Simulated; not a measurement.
# Nb2WCl3: what a guessed cell relaxes into

Aim: relax a trial structure of Nb2WCl3 and see where it ends.

Method: DFT PBE, scalar-relativistic, plane waves, PAW.

1 further run of the same task is left out (set aside as unsound or not needed).

### Step 1. The system as given

It takes space group P-3m1 (No. 164, trigonal). Conventional cell: a = 3.733 Å, b = 3.733 Å, c = 9.221 Å, α = 90.00°, β = 90.00°, γ = 120.00°. Nb (site symmetry 3m) is surrounded by 6 Cl at 2.68 Å. W (site symmetry -3m) has 6 Cl at 2.58 Å in its first shell of neighbours. Cl (site symmetry 3m) has 3 W at 2.58 Å and 3 Nb at 2.68 Å in its first shell of neighbours. Around Cl (site symmetry -3m) lie 6 Nb at 2.68 Å.

Coordinates:

```xyz
6
Lattice="3.7331 0.0000 0.0000 -1.8666 3.2330 0.0000 0.0000 0.0000 9.2208" Properties=species:S:1:pos:R:3 pbc="T T T"
Nb    0.0000    2.1553    3.0111
Nb    1.8666    1.0777    6.2097
W     0.0000    0.0000    0.0000
Cl    0.0000    2.1553    7.8091
Cl    1.8666    1.0777    1.4118
Cl    0.0000    0.0000    4.6104
```

Recipe of the guess: close-packed anion layers stacked ABC|A, with sites between them filled layer by layer (P-3m1, No. 164). Lengths come from tabulated atomic sizes and are only a guess.

### Step 2. A first look at the guess

The input, input.yaml:

```yaml
crystal:
  lattice:
    - [3.73314478, 0.0, 0.0]
    - [-1.86657239, 3.23299822, 0.0]
    - [0.0, 0.0, 9.22082289]
  atoms:
    - { symbol: Nb, position: [0.33333333, 0.66666667, 0.3265533] }
    - { symbol: Nb, position: [0.66666667, 0.33333333, 0.6734467] }
    - { symbol: W, position: [0.0, 0.0, 0.0] }
    - { symbol: Cl, position: [0.33333333, 0.66666667, 0.84689341] }
    - { symbol: Cl, position: [0.66666667, 0.33333333, 0.15310659] }
    - { symbol: Cl, position: [0.0, 0.0, 0.5] }
basis:
  ecutwfc: 420
kpoints:
  mp_grid: { grid: [6, 6, 2] }
hamiltonian:
  xc: pbe
scf:
  occupations: { method: gaussian, width: 0.1 }
  lower_state_search: "off"
output:
  forces: true
  stress: true
  eigenvalues: true
```

Launch:

```sh
dft run input.yaml --threads 1 --pin off --max-ram 2560MiB --backend cpu --events-out ev --progress --plain --runs-dir out
```

The program printed, cut to the lines that bear on the results:

```text
[...]
SCF converged after 9 iterations
Free energy (F): -22720.652660 eV
[...]
E sigma→0 (E₀):  -22720.626722 eV
Entropy (-TS):   -0.051875 eV (-8.646 meV/atom)
Fermi energy:    14.317418 eV
[...]
--- Forces (eV/Å), atoms counted from 1 ---
  atom   1  Nb    -0.00000000     0.00000000    -0.23456131
  atom   2  Nb     0.00000000    -0.00000000     0.23456131
  atom   3  W      0.00000000    -0.00000000     0.00000000
  atom   4  Cl     0.00000000     0.00000000     0.68911906
  atom   5  Cl    -0.00000000    -0.00000000    -0.68911906
  atom   6  Cl     0.00000000     0.00000000     0.00000000
[...]
--- Stress (GPa, compression-positive) ---
       -8.993980      -0.000000      -0.000000
       -0.000000      -8.993980       0.000000
       -0.000000       0.000000     -11.265884
  P = ⅓ Tr σ = -9.7513 GPa (-97.513 kbar)
--- Band table (eV; the first three rows and the last of 14) ---
[...]
```

It took 6.4 s on 1 thread of Arm Neoverse N1, shared host; peak memory 0.38 GiB.

From the probe: pressure -9.8 GPa, largest force 0.69 eV/Å, gap on this mesh none (metal). A guess like this is first relaxed loosely on the coarse mesh.

(Part 1 of 4 ends here.)
